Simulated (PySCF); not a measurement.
# From one method to the next for Sr²⁺, part 2 of 3

PySCF 2.14.0; each run moves one setting of the base script, with the edits that it forces. Earlier steps stand in the parts before.

## 4. ROHF

Run 2 changes SCF type: RHF → ROHF.

input.py

```python
from pyscf import gto, scf, mcscf

mol = gto.M(
    atom='Sr 0 0 0',
    basis='cc-pvtz-dk',
    charge=2,
    spin=0,
    verbose=4,
)
mf = scf.ROHF(mol)
mf = mf.sfx2c1e()
mf.kernel()
mc = mcscf.CASCI(mf, 8, 6)
mc.kernel()
mc.analyze()
mf.dip_moment()
print('orbital energies (hartree):', mf.mo_energy[..., max(0, mol.nelec[1]-3):mol.nelec[0]+3].round(4))
```

Started as:

```
OMP_NUM_THREADS=1 python input.py
```

Standard output:

```text
PySCF version 2.14.0

[INPUT] verbose = 4
[INPUT] num. atoms = 1
[INPUT] num. electrons = 36
[INPUT] charge = 2
[INPUT] spin (= nelec alpha-beta = 2S) = 0
[INPUT] symmetry False subgroup None
[INPUT] Mole.unit = angstrom
[INPUT] Symbol           X                Y                Z      unit          X                Y                Z       unit  Magmom
[INPUT]  1 Sr     0.000000000000   0.000000000000   0.000000000000 AA    0.000000000000   0.000000000000   0.000000000000 Bohr   0.0

nuclear repulsion = 0
number of shells = 10
number of NR pGTOs = 188
number of NR cGTOs = 52
basis = cc-pvtz-dk
ecp = {}

******** <class 'pyscf.x2c.sfx2c1e.sfX2C1eROHF'> ********
method = sfX2C1eROHF
initial guess = minao
damping factor = 0
level_shift factor = 0
DIIS = <class 'pyscf.scf.diis.CDIIS'>
diis_start_cycle = 1
diis_space = 8
diis_damp = 0
SCF conv_tol = 1e-09
SCF conv_tol_grad = None
SCF max_cycles = 50
direct_scf = True
direct_scf_tol = 1e-13
num. doubly occ = 18  num. singly occ = 0

******** <class 'pyscf.x2c.sfx2c1e.SpinFreeX2CHelper'> ********
approx = 1e
xuncontract = 1
Set gradient conv threshold to 3.16228e-05
init E= -3177.27588392368
  HOMO = -1.08705490229806  LUMO = -0.179005925189591  gap/eV = 24.70927
cycle= 1 E= -3176.717382156  delta_E= 0.559  |g|= 0.0774  |ddm|= 1.76
  HOMO = -1.5944674261116  LUMO = -0.385484629423525  gap/eV = 32.89810
cycle= 2 E= -3176.71955710389  delta_E= -0.00217  |g|= 0.0116  |ddm|= 0.119
  HOMO = -1.58232858436502  LUMO = -0.382911536053105  gap/eV = 32.63780
cycle= 3 E= -3176.71958505748  delta_E= -2.8e-05  |g|= 0.00116  |ddm|= 0.0292
  HOMO = -1.58214592085136  LUMO = -0.382770076821366  gap/eV = 32.63668
cycle= 4 E= -3176.71958555579  delta_E= -4.98e-07  |g|= 6.65e-05  |ddm|= 0.00351
  HOMO = -1.58218088329229  LUMO = -0.382771089282716  gap/eV = 32.63760
cycle= 5 E= -3176.71958555694  delta_E= -1.15e-09  |g|= 3e-06  |ddm|= 0.000244
  HOMO = -1.5821816585475  LUMO = -0.382771039322649  gap/eV = 32.63763
cycle= 6 E= -3176.71958555694  delta_E= -2.73e-12  |g|= 1.27e-07  |ddm|= 8.55e-06
  HOMO = -1.58218166931181  LUMO = -0.382771041025974  gap/eV = 32.63763
Extra cycle  E= -3176.71958555694  delta_E=    0  |g|= 1.81e-08  |ddm|= 3.05e-07
converged SCF energy = -3176.71958555694

******** <class 'pyscf.mcscf.casci.CASCI'> ********
CAS (3e+3e, 8o), ncore = 15, nvir = 29
natorb = False
canonicalization = True
sorting_mo_energy = False
******** <class 'pyscf.fci.direct_spin1.FCISolver'> ********
max. cycles = 200
conv_tol = 1e-08
davidson only = False
linear dependence = 1e-12
level shift = 0.001
max iter space = 12
nroots = 1
pspace_size = 400
spin = None
Density matrix diagonal elements [1.99551608e+00 1.99553171e+00 1.99581853e+00 5.08918570e-05
 3.32701917e-03 3.16186259e-03 3.34013630e-03 3.25377532e-03]
CASCI converged
CASCI E = -3176.73432083497  E(CI) = -17.8358749303457  S^2 = 0.0000000
Natural occ [1.99625203e+00 1.99604841e+00 1.99456588e+00 3.54170112e-03
 3.39869579e-03 3.30383050e-03 2.83885884e-03 5.05989835e-05]
Natural orbital (expansion on meta-Lowdin AOs) in CAS space
               #1        #2        #3        #4        #5
0 Sr 1s         -0.00000   0.00000   0.00000  -0.00000  -0.00000
0 Sr 2s         -0.00000   0.00000   0.00000  -0.00001  -0.00000
0 Sr 3s         -0.00000   0.00000   0.00000  -0.00001  -0.00000
0 Sr 4s         -0.00000   0.00000   0.00000  -0.00002  -0.00000
0 Sr 5s         -0.00000   0.00000   0.00000  -0.00907  -0.00000
0 Sr 6s         -0.00000   0.00000   0.00000  -0.00124  -0.00000
0 Sr 7s          0.00000  -0.00000  -0.00000   0.00020   0.00000
0 Sr 2px        -0.00001  -0.00002   0.00001  -0.00000  -0.00000
0 Sr 2py        -0.00002   0.00000  -0.00002   0.00000   0.00000
0 Sr 2pz         0.00001  -0.00001  -0.00002  -0.00000  -0.00000
0 Sr 3px         0.00067   0.00161  -0.00041   0.00000  -0.00000
0 Sr 3py         0.00127  -0.00021   0.00125   0.00000  -0.00000
0 Sr 3pz        -0.00107   0.00076   0.00122  -0.00000   0.00000
0 Sr 4px         0.37142   0.89929  -0.23049  -0.00000   0.00000
0 Sr 4py         0.70937  -0.11478   0.69528   0.00000   0.00000
0 Sr 4pz        -0.59886   0.42179   0.68063   0.00000   0.00000
0 Sr 5px        -0.00448  -0.01084   0.00278   0.00000   0.00000
0 Sr 5py        -0.00855   0.00138  -0.00838  -0.00000   0.00000
0 Sr 5pz         0.00722  -0.00508  -0.00820   0.00000   0.00000
0 Sr 6px        -0.00263  -0.00637   0.00163  -0.00000  -0.00000
0 Sr 6py        -0.00502   0.00081  -0.00492  -0.00000  -0.00000
0 Sr 6pz         0.00424  -0.00299  -0.00482  -0.00000   0.00000
0 Sr 7px         0.00051   0.00124  -0.00032  -0.00000  -0.00000
0 Sr 7py         0.00098  -0.00016   0.00096   0.00000  -0.00000
0 Sr 7pz        -0.00083   0.00058   0.00094  -0.00000  -0.00000
0 Sr 3dxy       -0.00000   0.00000  -0.00000   0.00007   0.00020
0 Sr 3dyz        0.00000   0.00000   0.00000  -0.00024   0.00006
0 Sr 3dz^2      -0.00000  -0.00000   0.00000  -0.00006   0.00015
0 Sr 3dxz       -0.00000  -0.00000  -0.00000   0.00010   0.00015
0 Sr 3dx2-y2     0.00000  -0.00000  -0.00000   0.00012  -0.00004
0 Sr 4dxy       -0.00000  -0.00000   0.00000   0.18204   0.47677
0 Sr 4dyz        0.00000  -0.00000   0.00000  -0.57690   0.15739
0 Sr 4dz^2      -0.00000   0.00000  -0.00000  -0.15094   0.36375
0 Sr 4dxz       -0.00000   0.00000  -0.00000   0.23170   0.37665
0 Sr 4dx2-y2    -0.00000   0.00000  -0.00000   0.30412  -0.09326
0 Sr 5dxy        0.00000   0.00000   0.00000   0.16919   0.44310
0 Sr 5dyz        0.00000  -0.00000   0.00000  -0.53617   0.14628
0 Sr 5dz^2      -0.00000  -0.00000  -0.00000  -0.14028   0.33807
0 Sr 5dxz       -0.00000   0.00000  -0.00000   0.21534   0.35006
0 Sr 5dx2-y2     0.00000  -0.00000  -0.00000   0.28265  -0.08667
0 Sr 6dxy       -0.00000   0.00000  -0.00000  -0.01354  -0.03546
0 Sr 6dyz        0.00000   0.00000  -0.00000   0.04291  -0.01171
0 Sr 6dz^2       0.00000  -0.00000   0.00000   0.01123  -0.02706
0 Sr 6dxz       -0.00000  -0.00000  -0.00000  -0.01723  -0.02802
0 Sr 6dx2-y2    -0.00000  -0.00000  -0.00000  -0.02262   0.00694
0 Sr 4f-3       -0.00000   0.00000  -0.00000   0.00000  -0.00000
0 Sr 4f-2       -0.00000  -0.00000   0.00000  -0.00000  -0.00000
0 Sr 4f-1       -0.00000   0.00000  -0.00000   0.00000   0.00000
0 Sr 4f+0       -0.00000   0.00000   0.00000   0.00000  -0.00000
0 Sr 4f+1       -0.00000  -0.00000   0.00000   0.00000   0.00000
0 Sr 4f+2        0.00000  -0.00000   0.00000  -0.00000  -0.00000
0 Sr 4f+3        0.00000   0.00000  -0.00000   0.00000   0.00000
               #6        #7        #8
0 Sr 1s          0.00000   0.00000   0.00017
0 Sr 2s          0.00000   0.00000   0.00095
0 Sr 3s          0.00000   0.00000   0.00156
0 Sr 4s          0.00000   0.00000   0.00207
0 Sr 5s          0.00000   0.00000   0.99052
0 Sr 6s          0.00000   0.00000   0.13523
0 Sr 7s         -0.00000  -0.00000  -0.02205
0 Sr 2px        -0.00000  -0.00000  -0.00000
0 Sr 2py         0.00000   0.00000  -0.00000
0 Sr 2pz        -0.00000  -0.00000  -0.00000
0 Sr 3px         0.00000  -0.00000  -0.00000
0 Sr 3py        -0.00000  -0.00000  -0.00000
0 Sr 3pz         0.00000   0.00000  -0.00000
0 Sr 4px         0.00000  -0.00000  -0.00000
0 Sr 4py         0.00000   0.00000   0.00000
0 Sr 4pz         0.00000  -0.00000  -0.00000
0 Sr 5px         0.00000  -0.00000  -0.00000
0 Sr 5py         0.00000   0.00000   0.00000
0 Sr 5pz         0.00000  -0.00000  -0.00000
0 Sr 6px        -0.00000   0.00000  -0.00000
0 Sr 6py         0.00000  -0.00000   0.00000
0 Sr 6pz        -0.00000  -0.00000  -0.00000
0 Sr 7px        -0.00000   0.00000  -0.00000
0 Sr 7py        -0.00000  -0.00000  -0.00000
0 Sr 7pz        -0.00000   0.00000   0.00000
0 Sr 3dxy       -0.00003  -0.00018   0.00000
0 Sr 3dyz       -0.00002  -0.00011  -0.00000
0 Sr 3dz^2       0.00021   0.00013  -0.00000
0 Sr 3dxz       -0.00012   0.00011   0.00000
0 Sr 3dx2-y2     0.00017  -0.00012   0.00000
0 Sr 4dxy       -0.06930  -0.43549   0.00167
0 Sr 4dyz       -0.04861  -0.26917  -0.00528
0 Sr 4dz^2       0.51648   0.32006  -0.00138
0 Sr 4dxz       -0.28591   0.27938   0.00212
0 Sr 4dx2-y2     0.42344  -0.30391   0.00279
0 Sr 5dxy       -0.06441  -0.40475   0.00155
0 Sr 5dyz       -0.04517  -0.25016  -0.00491
0 Sr 5dz^2       0.48001   0.29746  -0.00128
0 Sr 5dxz       -0.26572   0.25965   0.00197
0 Sr 5dx2-y2     0.39354  -0.28246   0.00259
0 Sr 6dxy        0.00515   0.03239  -0.00012
0 Sr 6dyz        0.00362   0.02002   0.00039
0 Sr 6dz^2      -0.03842  -0.02381   0.00010
0 Sr 6dxz        0.02127  -0.02078  -0.00016
0 Sr 6dx2-y2    -0.03150   0.02260  -0.00021
0 Sr 4f-3       -0.00000   0.00000   0.00000
0 Sr 4f-2        0.00000   0.00000   0.00000
0 Sr 4f-1       -0.00000  -0.00000   0.00000
0 Sr 4f+0       -0.00000  -0.00000   0.00000
0 Sr 4f+1        0.00000  -0.00000  -0.00000
0 Sr 4f+2        0.00000   0.00000  -0.00000
0 Sr 4f+3       -0.00000  -0.00000  -0.00000
<mo_coeff-mcscf|mo_coeff-hf>  1      1        1.00000000
<mo_coeff-mcscf|mo_coeff-hf>  2      2        1.00000000
<mo_coeff-mcscf|mo_coeff-hf>  3      4        0.78376084
<mo_coeff-mcscf|mo_coeff-hf>  3      5       -0.61531978
<mo_coeff-mcscf|mo_coeff-hf>  4      3        0.93500450
<mo_coeff-mcscf|mo_coeff-hf>  5      4        0.60235434
<mo_coeff-mcscf|mo_coeff-hf>  5      5        0.72007165
<mo_coeff-mcscf|mo_coeff-hf>  6      6        1.00000000
<mo_coeff-mcscf|mo_coeff-hf>  7      7        0.96425373
<mo_coeff-mcscf|mo_coeff-hf>  8      9        0.90173946
<mo_coeff-mcscf|mo_coeff-hf>  9      8        0.93141521
<mo_coeff-mcscf|mo_coeff-hf>  10     10       0.63298616
<mo_coeff-mcscf|mo_coeff-hf>  10     12      -0.62468225
<mo_coeff-mcscf|mo_coeff-hf>  11     10       0.43414560
<mo_coeff-mcscf|mo_coeff-hf>  11     11       0.51848609
<mo_coeff-mcscf|mo_coeff-hf>  11     12       0.65110405
<mo_coeff-mcscf|mo_coeff-hf>  12     10      -0.45289040
<mo_coeff-mcscf|mo_coeff-hf>  12     11       0.83239581
<mo_coeff-mcscf|mo_coeff-hf>  13     13       0.77859986
<mo_coeff-mcscf|mo_coeff-hf>  13     14      -0.52287190
<mo_coeff-mcscf|mo_coeff-hf>  14     13       0.45679822
<mo_coeff-mcscf|mo_coeff-hf>  14     14       0.76567524
<mo_coeff-mcscf|mo_coeff-hf>  15     15       1.00000000
<mo_coeff-mcscf|mo_coeff-hf>  16     16       1.00000000
<mo_coeff-mcscf|mo_coeff-hf>  17     17       1.00000000
<mo_coeff-mcscf|mo_coeff-hf>  18     18       1.00000000
<mo_coeff-mcscf|mo_coeff-hf>  19     19       1.00000000
<mo_coeff-mcscf|mo_coeff-hf>  20     20       1.00000000
<mo_coeff-mcscf|mo_coeff-hf>  21     21       1.00000000
<mo_coeff-mcscf|mo_coeff-hf>  22     22       1.00000000
<mo_coeff-mcscf|mo_coeff-hf>  23     23       1.00000000
<mo_coeff-mcscf|mo_coeff-hf>  24     24       0.99999444
<mo_coeff-mcscf|mo_coeff-hf>  25     27       0.88483017
<mo_coeff-mcscf|mo_coeff-hf>  26     25       0.40287547
<mo_coeff-mcscf|mo_coeff-hf>  26     26       0.81933615
<mo_coeff-mcscf|mo_coeff-hf>  26     27      -0.40789364
<mo_coeff-mcscf|mo_coeff-hf>  27     25       0.82528246
<mo_coeff-mcscf|mo_coeff-hf>  27     26      -0.51789050
<mo_coeff-mcscf|mo_coeff-hf>  28     28       0.99999939
<mo_coeff-mcscf|mo_coeff-hf>  29     30       0.71627555
<mo_coeff-mcscf|mo_coeff-hf>  29     32       0.54284757
<mo_coeff-mcscf|mo_coeff-hf>  29     33       0.42910337
<mo_coeff-mcscf|mo_coeff-hf>  30     31       0.88919402
<mo_coeff-mcscf|mo_coeff-hf>  31     29      -0.57922293
<mo_coeff-mcscf|mo_coeff-hf>  31     30      -0.48538995
<mo_coeff-mcscf|mo_coeff-hf>  31     32       0.63947179
<mo_coeff-mcscf|mo_coeff-hf>  32     30      -0.44676236
<mo_coeff-mcscf|mo_coeff-hf>  32     31      -0.43333593
<mo_coeff-mcscf|mo_coeff-hf>  32     33       0.67082375
<mo_coeff-mcscf|mo_coeff-hf>  33     29       0.67443973
<mo_coeff-mcscf|mo_coeff-hf>  33     32       0.50372143
<mo_coeff-mcscf|mo_coeff-hf>  33     33      -0.52827797
<mo_coeff-mcscf|mo_coeff-hf>  34     34       0.73355333
<mo_coeff-mcscf|mo_coeff-hf>  34     36      -0.60928195
<mo_coeff-mcscf|mo_coeff-hf>  35     34      -0.56960557
<mo_coeff-mcscf|mo_coeff-hf>  35     35       0.76142885
<mo_coeff-mcscf|mo_coeff-hf>  36     35       0.57406546
<mo_coeff-mcscf|mo_coeff-hf>  36     36       0.73006846
<mo_coeff-mcscf|mo_coeff-hf>  37     37       0.56728746
<mo_coeff-mcscf|mo_coeff-hf>  37     38       0.61725212
<mo_coeff-mcscf|mo_coeff-hf>  37     39      -0.43346104
<mo_coeff-mcscf|mo_coeff-hf>  38     40       0.93755517
<mo_coeff-mcscf|mo_coeff-hf>  39     38       0.48789306
<mo_coeff-mcscf|mo_coeff-hf>  39     39       0.74583115
<mo_coeff-mcscf|mo_coeff-hf>  40     37       0.68267954
<mo_coeff-mcscf|mo_coeff-hf>  40     38      -0.50425386
<mo_coeff-mcscf|mo_coeff-hf>  40     41       0.51700667
<mo_coeff-mcscf|mo_coeff-hf>  41     41       0.76903227
<mo_coeff-mcscf|mo_coeff-hf>  42     43       0.99007008
<mo_coeff-mcscf|mo_coeff-hf>  43     42       0.95298138
<mo_coeff-mcscf|mo_coeff-hf>  44     44       0.94317083
<mo_coeff-mcscf|mo_coeff-hf>  45     45       0.99999944
<mo_coeff-mcscf|mo_coeff-hf>  46     46      -0.50815961
<mo_coeff-mcscf|mo_coeff-hf>  46     52       0.53926485
<mo_coeff-mcscf|mo_coeff-hf>  47     46       0.41179118
<mo_coeff-mcscf|mo_coeff-hf>  47     48       0.41220347
<mo_coeff-mcscf|mo_coeff-hf>  47     50       0.55951275
<mo_coeff-mcscf|mo_coeff-hf>  48     49       0.70978022
<mo_coeff-mcscf|mo_coeff-hf>  48     51      -0.46657296
<mo_coeff-mcscf|mo_coeff-hf>  49     46       0.61152452
<mo_coeff-mcscf|mo_coeff-hf>  49     47      -0.54088168
<mo_coeff-mcscf|mo_coeff-hf>  50     47       0.50490629
<mo_coeff-mcscf|mo_coeff-hf>  50     49       0.49742763
<mo_coeff-mcscf|mo_coeff-hf>  50     51       0.59898817
<mo_coeff-mcscf|mo_coeff-hf>  51     47       0.64640511
<mo_coeff-mcscf|mo_coeff-hf>  51     48       0.45431497
<mo_coeff-mcscf|mo_coeff-hf>  51     50      -0.40175680
<mo_coeff-mcscf|mo_coeff-hf>  52     48      -0.53656185
<mo_coeff-mcscf|mo_coeff-hf>  52     52       0.68306995
** Largest CI components **
  [alpha occ-orbitals] [beta occ-orbitals]            CI coefficient
  [0 1 2]              [0 1 2]                         0.996716885309
 ** Mulliken pop on meta-lowdin orthogonal AOs  **
 ** Mulliken pop  **
pop of  0 Sr 1s           2.00000
pop of  0 Sr 2s           2.00000
pop of  0 Sr 3s           1.99999
pop of  0 Sr 4s           1.99998
pop of  0 Sr 5s           0.00007
pop of  0 Sr 6s           0.00001
pop of  0 Sr 7s           0.00000
pop of  0 Sr 2px          2.00000
pop of  0 Sr 2py          2.00000
pop of  0 Sr 2pz          2.00000
pop of  0 Sr 3px          2.00000
pop of  0 Sr 3py          2.00000
pop of  0 Sr 3pz          2.00000
pop of  0 Sr 4px          1.99560
pop of  0 Sr 4py          1.99504
pop of  0 Sr 4pz          1.99504
pop of  0 Sr 5px          0.00029
pop of  0 Sr 5py          0.00029
pop of  0 Sr 5pz          0.00029
pop of  0 Sr 6px          0.00010
pop of  0 Sr 6py          0.00010
pop of  0 Sr 6pz          0.00010
pop of  0 Sr 7px          0.00000
pop of  0 Sr 7py          0.00000
pop of  0 Sr 7pz          0.00000
pop of  0 Sr 3dxy         2.00000
pop of  0 Sr 3dyz         2.00000
pop of  0 Sr 3dz^2        2.00000
pop of  0 Sr 3dxz         2.00000
pop of  0 Sr 3dx2-y2      2.00000
pop of  0 Sr 4dxy         0.00144
pop of  0 Sr 4dyz         0.00148
pop of  0 Sr 4dz^2        0.00170
pop of  0 Sr 4dxz         0.00116
pop of  0 Sr 4dx2-y2      0.00121
pop of  0 Sr 5dxy         0.00125
pop of  0 Sr 5dyz         0.00128
pop of  0 Sr 5dz^2        0.00147
pop of  0 Sr 5dxz         0.00101
pop of  0 Sr 5dx2-y2      0.00105
pop of  0 Sr 6dxy         0.00001
pop of  0 Sr 6dyz         0.00001
pop of  0 Sr 6dz^2        0.00001
pop of  0 Sr 6dxz         0.00001
pop of  0 Sr 6dx2-y2      0.00001
pop of  0 Sr 4f-3         0.00000
pop of  0 Sr 4f-2         0.00000
pop of  0 Sr 4f-1         0.00000
pop of  0 Sr 4f+0         0.00000
pop of  0 Sr 4f+1         0.00000
pop of  0 Sr 4f+2         0.00000
pop of  0 Sr 4f+3         0.00000
 ** Mulliken atomic charges  **
charge of    0Sr =      2.00000
Mulliken spin population analysis on meta-Lowdin AOs:
 ** Mulliken pop on meta-lowdin orthogonal AOs  **
 ** Mulliken pop  **
pop of  0 Sr 1s           0.00000
pop of  0 Sr 2s           0.00000
pop of  0 Sr 3s           0.00000
pop of  0 Sr 4s          -0.00000
pop of  0 Sr 5s          -0.00000
pop of  0 Sr 6s          -0.00000
pop of  0 Sr 7s           0.00000
pop of  0 Sr 2px         -0.00000
pop of  0 Sr 2py          0.00000
pop of  0 Sr 2pz          0.00000
pop of  0 Sr 3px          0.00000
pop of  0 Sr 3py          0.00000
pop of  0 Sr 3pz         -0.00000
pop of  0 Sr 4px         -0.00000
pop of  0 Sr 4py         -0.00000
pop of  0 Sr 4pz         -0.00000
pop of  0 Sr 5px          0.00000
pop of  0 Sr 5py         -0.00000
pop of  0 Sr 5pz         -0.00000
pop of  0 Sr 6px         -0.00000
pop of  0 Sr 6py         -0.00000
pop of  0 Sr 6pz         -0.00000
pop of  0 Sr 7px         -0.00000
pop of  0 Sr 7py         -0.00000
pop of  0 Sr 7pz         -0.00000
pop of  0 Sr 3dxy        -0.00000
pop of  0 Sr 3dyz         0.00000
pop of  0 Sr 3dz^2       -0.00000
pop of  0 Sr 3dxz        -0.00000
pop of  0 Sr 3dx2-y2      0.00000
pop of  0 Sr 4dxy        -0.00000
pop of  0 Sr 4dyz         0.00000
pop of  0 Sr 4dz^2       -0.00000
pop of  0 Sr 4dxz        -0.00000
pop of  0 Sr 4dx2-y2      0.00000
pop of  0 Sr 5dxy        -0.00000
pop of  0 Sr 5dyz         0.00000
pop of  0 Sr 5dz^2       -0.00000
pop of  0 Sr 5dxz        -0.00000
pop of  0 Sr 5dx2-y2      0.00000
pop of  0 Sr 6dxy        -0.00000
pop of  0 Sr 6dyz         0.00000
pop of  0 Sr 6dz^2       -0.00000
pop of  0 Sr 6dxz        -0.00000
pop of  0 Sr 6dx2-y2      0.00000
pop of  0 Sr 4f-3        -0.00000
pop of  0 Sr 4f-2         0.00000
pop of  0 Sr 4f-1         0.00000
pop of  0 Sr 4f+0        -0.00000
pop of  0 Sr 4f+1        -0.00000
pop of  0 Sr 4f+2         0.00000
pop of  0 Sr 4f+3         0.00000
 ** Mulliken atomic charges  **
charge of    0Sr =     38.00000
spop of 0 Sr 1s         0.00000
spop of 0 Sr 2s         0.00000
spop of 0 Sr 3s         0.00000
spop of 0 Sr 4s        -0.00000
spop of 0 Sr 5s        -0.00000
spop of 0 Sr 6s        -0.00000
spop of 0 Sr 7s         0.00000
spop of 0 Sr 2px       -0.00000
spop of 0 Sr 2py        0.00000
spop of 0 Sr 2pz        0.00000
spop of 0 Sr 3px        0.00000
spop of 0 Sr 3py        0.00000
spop of 0 Sr 3pz       -0.00000
spop of 0 Sr 4px       -0.00000
spop of 0 Sr 4py       -0.00000
spop of 0 Sr 4pz       -0.00000
spop of 0 Sr 5px        0.00000
spop of 0 Sr 5py       -0.00000
spop of 0 Sr 5pz       -0.00000
spop of 0 Sr 6px       -0.00000
spop of 0 Sr 6py       -0.00000
spop of 0 Sr 6pz       -0.00000
spop of 0 Sr 7px       -0.00000
spop of 0 Sr 7py       -0.00000
spop of 0 Sr 7pz       -0.00000
spop of 0 Sr 3dxy      -0.00000
spop of 0 Sr 3dyz       0.00000
spop of 0 Sr 3dz^2     -0.00000
spop of 0 Sr 3dxz      -0.00000
spop of 0 Sr 3dx2-y2    0.00000
spop of 0 Sr 4dxy      -0.00000
spop of 0 Sr 4dyz       0.00000
spop of 0 Sr 4dz^2     -0.00000
spop of 0 Sr 4dxz      -0.00000
spop of 0 Sr 4dx2-y2    0.00000
spop of 0 Sr 5dxy      -0.00000
spop of 0 Sr 5dyz       0.00000
spop of 0 Sr 5dz^2     -0.00000
spop of 0 Sr 5dxz      -0.00000
spop of 0 Sr 5dx2-y2    0.00000
spop of 0 Sr 6dxy      -0.00000
spop of 0 Sr 6dyz       0.00000
spop of 0 Sr 6dz^2     -0.00000
spop of 0 Sr 6dxz      -0.00000
spop of 0 Sr 6dx2-y2    0.00000
spop of 0 Sr 4f-3      -0.00000
spop of 0 Sr 4f-2       0.00000
spop of 0 Sr 4f-1       0.00000
spop of 0 Sr 4f+0      -0.00000
spop of 0 Sr 4f+1      -0.00000
spop of 0 Sr 4f+2       0.00000
spop of 0 Sr 4f+3       0.00000
Mulliken atomic spins:
spin of  0Sr =      0.00000
Dipole moment(X, Y, Z, Debye): -0.00000,  0.00000, -0.00000
orbital energies (hartree): [-1.5822 -1.5822 -1.5822 -0.3828 -0.3067 -0.3067]
```

Wall time 4.2 s (1 thread of Arm Neoverse V1, shared host).

This run: E(SCF) = -3176.719586 Eh (no change), 6 cycles, E(CAS) − E(SCF) = -0.01474 Eh.

Natural occupations of the active orbitals: 2.00, 2.00, 1.99, 0.00, 0.00, 0.00, 0.00, 0.00. All lie within 0.1 of a whole number.

(Continued in part 3 of 3.)
